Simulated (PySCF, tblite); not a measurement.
# CH12Ge2N2Si: geometry, infrared bands and NMR shifts

Wanted: the infrared bands and NMR shifts of CH12Ge2N2Si (`CN[Si](N)([GeH3])[GeH3]`), by calculation.

Computed with tblite 0.8.0 and PySCF 2.14.0, with density-fitted response routines of our own, on a single molecule in the gas phase. Atoms count from 0, in the outputs and in this text.

## (1) Starting geometry

18 atoms, charge 0, multiplicity 1; geometry from: force field or distance geometry start.

Bonds of the start (Å): C0–N1 1.39, N1–Si2 1.74, Si2–N3 1.77, Si2–Ge4 2.32, Si2–Ge5 2.33, C0–H6 1.12, C0–H7 1.12, C0–H8 1.12, N1–H9 1.02, N3–H10 1.03, N3–H11 1.05, Ge4–H12 1.54, Ge4–H13 1.55, Ge4–H14 1.56, Ge5–H15 1.56, Ge5–H16 1.54, Ge5–H17 1.55.

## (2) Optimising the geometry with GFN2-xTB

What the job is given:

```
{"job": {"kind": "relax", "xc": "GFN2-xTB", "basis": "xTB"}, "charge": 0, "multiplicity": 1}
C     -1.880600    -1.342600    -0.300600
N     -0.493500    -1.402100    -0.169600
Si     0.382200     0.004200     0.358900
N      0.854100    -0.120700     2.061100
Ge     2.212800     0.226700    -1.043300
Ge    -0.942300     1.889500     0.024200
H     -2.222600    -2.254700    -0.850900
H     -2.221700    -0.487000    -0.943900
H     -2.439500    -1.367700     0.664700
H     -0.041600    -2.320100    -0.113300
H      1.556000     0.572000     2.344100
H      1.227300    -1.089900     2.239600
H      2.440500     1.718800    -1.352500
H      3.441000    -0.435400    -0.378300
H      1.826700    -0.517600    -2.363900
H     -1.340300     2.487400     1.404400
H     -2.223200     1.546700    -0.750600
H     -0.144100     2.899000    -0.841700
```

The run is started by

```
$ OMP_NUM_THREADS=1 python probes_run.py task.json out
```

One launch serves the whole session: the jobs run in the order shown.

Log:

```text
step      E/eV     max force
  0    -535.56324    2.572
  1    -535.75394    0.786
  2    -535.84644    0.662
  3    -535.95942    0.675
  4    -536.00685    0.501
  5    -536.04565    0.394
  6    -536.06741    0.439
  7    -536.10178    0.483
  8    -536.12767    0.378
  9    -536.14857    0.284
 10    -536.16210    0.283
 11    -536.17329    0.412
 12    -536.18334    0.382
 13    -536.19005    0.220
 14    -536.19393    0.153
 15    -536.19673    0.163
 16    -536.19957    0.168
 17    -536.20323    0.148
 18    -536.20740    0.196
 19    -536.21139    0.185
 20    -536.21472    0.109
 21    -536.21740    0.119
 22    -536.21976    0.126
 23    -536.22210    0.109
 24    -536.22442    0.117
 25    -536.22685    0.123
 26    -536.22963    0.121
 27    -536.23261    0.140
 28    -536.23514    0.127
 29    -536.23671    0.095
 30    -536.23758    0.065
 31    -536.23838    0.066
 32    -536.23953    0.097
 33    -536.24103    0.130
 34    -536.24251    0.109
 35    -536.24356    0.068
 36    -536.24422    0.070
 37    -536.24483    0.066
 38    -536.24556    0.078
 39    -536.24630    0.066
 40    -536.24701    0.083
 41    -536.24787    0.083
 42    -536.24913    0.113
 43    -536.25083    0.128
 44    -536.25269    0.111
 45    -536.25442    0.094
 46    -536.25606    0.106
 47    -536.25798    0.148
 48    -536.25987    0.154
 49    -536.26185    0.137
 50    -536.26312    0.124
 51    -536.26449    0.104
 52    -536.26592    0.132
 53    -536.26917    0.166
 54    -536.27179    0.142
 55    -536.27393    0.163
 56    -536.27589    0.121
 57    -536.27826    0.182
 58    -536.28225    0.127
 59    -536.28470    0.138
 60    -536.28648    0.117
 61    -536.28788    0.131
 62    -536.28952    0.092
 63    -536.29138    0.119
 64    -536.29258    0.082
 65    -536.29407    0.125
 66    -536.29628    0.119
 67    -536.29862    0.125
 68    -536.30137    0.132
 69    -536.30380    0.114
 70    -536.30191    0.392
 71    -536.30699    0.155
 72    -536.30799    0.073
 73    -536.30968    0.090
 74    -536.31208    0.134
 75    -536.31432    0.133
 76    -536.31761    0.144
 77    -536.31958    0.116
 78    -536.32107    0.115
 79    -536.32178    0.108
 80    -536.32300    0.088
 81    -536.32419    0.095
 82    -536.32595    0.074
 83    -536.32710    0.084
 84    -536.32811    0.090
 85    -536.32902    0.096
 86    -536.32993    0.080
 87    -536.33077    0.089
 88    -536.33144    0.069
 89    -536.33181    0.039
 90    -536.33203    0.040
 91    -536.33226    0.039
 92    -536.33258    0.059
 93    -536.33296    0.059
 94    -536.33330    0.040
 95    -536.33352    0.043
 96    -536.33375    0.042
 97    -536.33403    0.038
 98    -536.33455    0.043
 99    -536.33491    0.044
100    -536.33516    0.035
101    -536.33530    0.036
102    -536.33548    0.033
103    -536.33576    0.044
104    -536.33617    0.048
105    -536.33657    0.042
106    -536.33686    0.038
107    -536.33708    0.032
108    -536.33731    0.040
109    -536.33762    0.053
110    -536.33793    0.036
111    -536.33819    0.042
112    -536.33830    0.024
113    -536.33839    0.028
114    -536.33848    0.026
115    -536.33859    0.025
116    -536.33871    0.025
117    -536.33882    0.022
118    -536.33890    0.017
119    -536.33896    0.016
120    -536.33904    0.019
121    -536.33914    0.023
122    -536.33927    0.027
123    -536.33939    0.028
124    -536.33948    0.027
125    -536.33955    0.024
126    -536.33963    0.027
127    -536.33973    0.030
128    -536.33984    0.029
129    -536.33999    0.033
130    -536.34018    0.042
131    -536.34041    0.040
132    -536.34067    0.038
133    -536.34091    0.037
134    -536.34109    0.035
135    -536.34123    0.036
136    -536.34136    0.035
137    -536.34151    0.032
138    -536.34170    0.035
139    -536.34192    0.039
140    -536.34211    0.042
141    -536.34226    0.034
142    -536.34239    0.028
143    -536.34253    0.047
144    -536.34268    0.043
145    -536.34291    0.072
146    -536.34331    0.069
147    -536.34396    0.098
148    -536.34468    0.097
149    -536.34530    0.053
150    -536.34478    0.214
151    -536.34574    0.051
152    -536.34589    0.029
153    -536.34618    0.065
154    -536.34637    0.058
155    -536.34659    0.033
156    -536.34679    0.031
157    -536.34704    0.030
158    -536.34724    0.028
159    -536.34746    0.036
160    -536.34770    0.038
161    -536.34798    0.049
162    -536.34841    0.116
163    -536.34897    0.198
164    -536.35020    0.164
165    -536.35245    0.143
166    -536.31071    1.447
167    -536.35469    0.237
168    -536.35564    0.114
169    -536.35696    0.113
170    -536.35739    0.076
171    -536.35768    0.039
172    -536.35788    0.055
173    -536.35826    0.057
174    -536.35848    0.037
175    -536.35868    0.043
176    -536.35878    0.055
177    -536.35888    0.052
178    -536.35897    0.035
179    -536.35906    0.026
180    -536.35912    0.020
181    -536.35916    0.011
182    -536.35917    0.007
```

Relaxation path: (not every step is listed)

| step | energy from step 0 (eV) | largest force (eV/Å) |
| --- | --- | --- |
| 0 | 0.0000 | 2.5725 |
| 1 | -0.1907 | 0.7856 |
| 2 | -0.2832 | 0.6624 |
| 3 | -0.3962 | 0.6755 |
| 4 | -0.4436 | 0.5009 |
| 5 | -0.4824 | 0.3939 |
| 6 | -0.5042 | 0.4392 |
| 7 | -0.5385 | 0.4829 |
| 8 | -0.5644 | 0.3775 |
| 24 | -0.6612 | 0.1174 |
| 40 | -0.6838 | 0.0825 |
| 56 | -0.7127 | 0.1214 |
| 72 | -0.7448 | 0.0734 |
| 88 | -0.7682 | 0.0689 |
| 104 | -0.7729 | 0.0479 |
| 120 | -0.7758 | 0.0192 |
| 136 | -0.7781 | 0.0352 |
| 152 | -0.7827 | 0.0293 |
| 168 | -0.7924 | 0.1141 |
| 177 | -0.7956 | 0.0520 |
| 178 | -0.7957 | 0.0351 |
| 179 | -0.7958 | 0.0265 |
| 180 | -0.7959 | 0.0200 |
| 181 | -0.7959 | 0.0114 |
| 182 | -0.7959 | 0.0068 |

Close pairs (by a distance rule), those that changed most:

| bond | before (Å) | after (Å) | change (Å) |
| --- | --- | --- | --- |
| Ge4–H14 | 1.564 | 1.502 | -0.062 |
| Ge5–H17 | 1.551 | 1.499 | -0.052 |
| Ge5–H15 | 1.556 | 1.507 | -0.049 |
| C0–N1 | 1.395 | 1.441 | +0.046 |
| N3–H11 | 1.054 | 1.008 | -0.046 |
| Si2–N3 | 1.771 | 1.727 | -0.044 |
| Ge4–H12 | 1.541 | 1.498 | -0.042 |
| Ge4–H13 | 1.546 | 1.504 | -0.042 |

The next job starts from the end point, and lists it.

## (3) Harmonic vibrations with GFN2-xTB

What the job is given:

```
{"job": {"kind": "ir", "xc": "GFN2-xTB", "basis": "xTB"}, "charge": 0, "multiplicity": 1}
C     -1.942252    -1.467289    -0.067524
N     -0.559762    -1.246081    -0.407906
Si     0.398851     0.066943     0.160503
N      0.967044     0.132342     1.789671
Ge     2.346291    -0.020693    -1.108278
Ge    -0.956937     1.960641     0.000785
H     -2.496946    -1.843630    -0.929980
H     -2.382433    -0.516987     0.237269
H     -2.058591    -2.180057     0.756494
H     -0.107399    -2.085943    -0.738271
H      0.350663     0.344880     2.557838
H      1.755146    -0.413878     2.099333
H      2.864056     1.288982    -1.620203
H      3.526075    -0.571546    -0.355625
H      2.320038    -0.879664    -2.340189
H     -1.760031     2.222777     1.248176
H     -2.011296     1.946049    -1.068878
H     -0.261278     3.269473    -0.224872
```

Log:

```text
mode    cm-1     km/mol
  1      28.8      0.12
  2      61.9      2.17
  3      75.5      1.19
  4      93.1      0.84
  5     102.5      1.18
  6     129.9      1.73
  7     137.8      8.17
  8     159.6      7.45
  9     185.8     12.17
 10     242.3     13.76
 11     274.5     18.64
 12     314.8     20.03
 13     351.7     68.41
 14     361.3     41.19
 15     368.3      3.25
 16     393.9     27.91
 17     407.5    108.82
 18     430.9     94.27
 19     492.4     82.82
 20     755.4    161.97
 21     759.0    568.50
 22     812.6    642.75
 23     836.1    266.68
 24     883.6      4.70
 25     889.6     35.70
 26     891.9     42.71
 27     897.1    168.07
 28     902.7    346.03
 29    1054.7     26.39
 30    1104.9      1.72
 31    1152.9     77.45
 32    1350.7     73.16
 33    1420.1      0.25
 34    1478.4      2.64
 35    1500.0     16.51
 36    1501.7     47.55
 37    1905.6    298.81
 38    1915.6    347.16
 39    1995.7    206.94
 40    2007.4    819.14
 41    2020.7    271.85
 42    2034.5    868.95
 43    2910.5     64.87
 44    2965.7     51.20
 45    2988.3     32.80
 46    3422.5      6.74
 47    3447.8      0.98
 48    3490.2      3.68
```

Which atoms move in the most intense modes:

| cm⁻¹ | km/mol | atoms |
| --- | --- | --- |
| 759 | 568.5 | H11 26 %, H10 15 %, N3 12 %, Si2 10 % |
| 813 | 642.8 | H13 14 %, H12 14 %, H14 14 %, H16 11 % |
| 903 | 346.0 | Si2 17 %, H15 15 %, N3 14 %, H13 14 % |
| 1906 | 298.8 | H15 56 %, H16 26 %, H17 17 % |
| 1916 | 347.2 | H13 45 %, H14 34 %, H12 20 % |
| 2007 | 819.1 | H14 46 %, H13 38 % |
| 2021 | 271.9 | H17 49 %, H12 22 %, H16 21 % |
| 2034 | 869.0 | H12 55 %, H17 22 %, H14 12 % |

## (4) NMR shieldings: PBE0/pcSseg-1

Same as in step 3 but for these lines:

```diff
@@ -1,2 +1,2 @@
-{"job": {"kind": "ir", "xc": "GFN2-xTB", "basis": "xTB"}, "charge": 0, "multiplicity": 1}
+{"job": {"kind": "nmr", "xc": "PBE0", "basis": "pcSseg-1"}, "charge": 0, "multiplicity": 1}
 C     -1.942252    -1.467289    -0.067524
```

Method: GIAO PBE0/pcSseg-1 NMR shielding, non-relativistic, gas phase.

Log:

```text
coarse grid: 66328 points
cycle   1  E = -4596.9540616412  dE = -8.912e-01  |g| = 1.251e+00  |ddm| = 3.983e+00
cycle   2  E = -4596.8868151012  dE =  6.725e-02  |g| = 1.291e+00  |ddm| = 1.343e+00
cycle   3  E = -4597.0672330528  dE = -1.804e-01  |g| = 1.672e-01  |ddm| = 9.436e-01
cycle   4  E = -4597.0725448497  dE = -5.312e-03  |g| = 5.706e-02  |ddm| = 1.997e-01
cycle   5  E = -4597.0730863310  dE = -5.415e-04  |g| = 7.895e-03  |ddm| = 4.801e-02
cycle   6  E = -4597.0730968455  dE = -1.051e-05  |g| = 1.792e-03  |ddm| = 9.690e-03
cycle   7  E = -4597.0730974962  dE = -6.507e-07  |g| = 9.742e-04  |ddm| = 2.524e-03
final grid: 135664 points
cycle   8  E = -4597.0730654223  dE =  2.482e-07  |g| = 1.582e-03  |ddm| = 2.791e-03
cycle   9  E = -4597.0730645120  dE =  9.103e-07  |g| = 2.605e-03  |ddm| = 3.353e-03
cycle  10  E = -4597.0730659581  dE = -1.446e-06  |g| = 6.290e-05  |ddm| = 2.072e-03
cycle  11  E = -4597.0730659586  dE = -5.402e-10  |g| = 1.257e-05  |ddm| = 5.484e-05
converged SCF energy = -4597.0730659586

GIAO shielding tensors (ppm)
atom      isotropic    diamagn.    paramagn.     s11        s22        s33       span
  0 C      152.143     243.121     -90.979    131.165    140.895    184.368     53.203
  1 N      203.526     325.609    -122.082    166.583    202.926    241.069     74.486
  2 Si     374.152     879.525    -505.373    330.306    358.179    433.970    103.665
  3 N      212.158     319.753    -107.595    188.116    201.450    246.906     58.790
  4 Ge    1700.800    2757.883   -1057.082   1641.734   1698.838   1761.829    120.094
  5 Ge    1710.149    2758.988   -1048.838   1663.151   1708.985   1758.312     95.161
  6 H       28.745      27.960       0.784     23.768     25.989     36.476     12.708
  7 H       29.092      30.187      -1.095     23.751     30.837     32.686      8.936
  8 H       28.663      28.070       0.594     23.260     26.317     36.413     13.153
  9 H       30.587      33.877      -3.290     21.062     31.112     39.589     18.527
 10 H       30.238      31.973      -1.735     23.152     27.363     40.199     17.047
 11 H       30.420      31.596      -1.176     23.117     27.032     41.110     17.993
 12 H       28.568      29.793      -1.224     21.500     23.748     40.456     18.956
 13 H       28.771      30.152      -1.381     21.994     23.559     40.761     18.766
 14 H       28.762      30.336      -1.574     21.781     23.482     41.025     19.245
 15 H       28.550      30.550      -2.000     22.048     23.356     40.247     18.199
 16 H       28.595      30.584      -1.989     21.745     23.263     40.776     19.031
 17 H       28.608      30.050      -1.442     21.854     23.356     40.615     18.761
```

Run time: 84 s. Hardware: 1 thread of Arm Neoverse N1, shared host; peak memory 0.93 GiB.

Shifts follow as δ = σ(reference) − σ, with reference shieldings (ppm) from runs at the same level and on the same kind of geometry: ¹H TMS 31.72, ¹³C TMS 186.9, ²⁹Si TMS 349.2, ¹⁵N NH3 267.7, ⁷³Ge GeMe4 1331. The references are single molecules in the gas phase, so shifts against H2O, NH3, PH3, H3PO4 or CFCl3 are not on the usual liquid scales and can be off by tens of ppm. Atoms listed in one row are averaged.

| atoms | environment | σ (ppm) | δ (ppm) |
| --- | --- | --- | --- |
| C0 | methyl carbon bonded to N | 152.1 | 34.8 |
| H12, H13, H14, H15, H16, H17 | hydrogen on a germanium bonded to Si | 28.64 | 3.07 |
| H6, H7, H8 | hydrogen on a methyl carbon bonded to N | 28.83 | 2.88 |
| H10, H11 | hydrogen on a nitrogen bonded to Si | 30.33 | 1.39 |
| H9 | hydrogen on a nitrogen bonded to C, Si | 30.59 | 1.13 |
| N1 | nitrogen bonded to C, Si, H | 203.5 | 64.2 |
| N3 | nitrogen bonded to Si, 2 H | 212.2 | 55.6 |
| Si2 | silicon bonded to 2 Ge, 2 N | 374.2 | -25.0 |
| Ge4, Ge5 | germanium bonded to Si, 3 H | 1705 | -375 |

The run also stored atomic charges by several schemes (e):

| atoms | Mulliken | IAO | Hirshfeld | ESP fit |
| --- | --- | --- | --- | --- |
| C0 | -0.10 | -0.29 | -0.07 | -0.10 |
| N1 | -0.69 | -0.67 | -0.25 | -0.68 |
| Si2 | 0.97 | 0.78 | 0.28 | 0.63 |
| N3 | -0.63 | -0.84 | -0.32 | -1.00 |
| Ge4, Ge5 | -0.25 | 0.14 | 0.18 | -0.01 |

Mayer bond orders: C0–N1 0.97, N1–Si2 1.01, Si2–N3 1.04, Si2–Ge4 0.87, Si2–Ge5 0.86.

## (5) Summary of results

| quantity | value |
| --- | --- |
| strongest single infrared mode (GFN2-xTB) | 2034 cm⁻¹, 869 km/mol |
| zero-point energy (GFN2-xTB) | 77.1 kcal/mol |
| ¹³C shifts against TMS (PBE0/pcSseg-1) | 34.8 ppm |
| ¹H shifts against TMS (PBE0/pcSseg-1, means over atoms taken as alike) | 3.07, 2.88, 1.39, 1.13 ppm |
| ¹⁵N shifts against NH3 (PBE0/pcSseg-1) | 64.2, 55.6 ppm |
| ²⁹Si shifts against TMS (PBE0/pcSseg-1) | -25.0 ppm |
| ⁷³Ge shifts against GeMe4 (PBE0/pcSseg-1, means over atoms taken as alike) | -375 ppm |

What this shows: The optimisation took 182 steps and gained 0.796 eV; among the close pairs (by a distance rule), Ge4–H14 changed most, from 1.564 to 1.502 Å. No mode is imaginary among the 48: a minimum at this level. The strongest single mode, at 2034 cm⁻¹, moves mainly H12. GFN2-xTB is a fitted tight-binding method: band positions and strengths are rough. Its intensities can rank the bands wrongly. Spin-orbit coupling is left out, which matters for shieldings and couplings at and beside the heavy atoms.
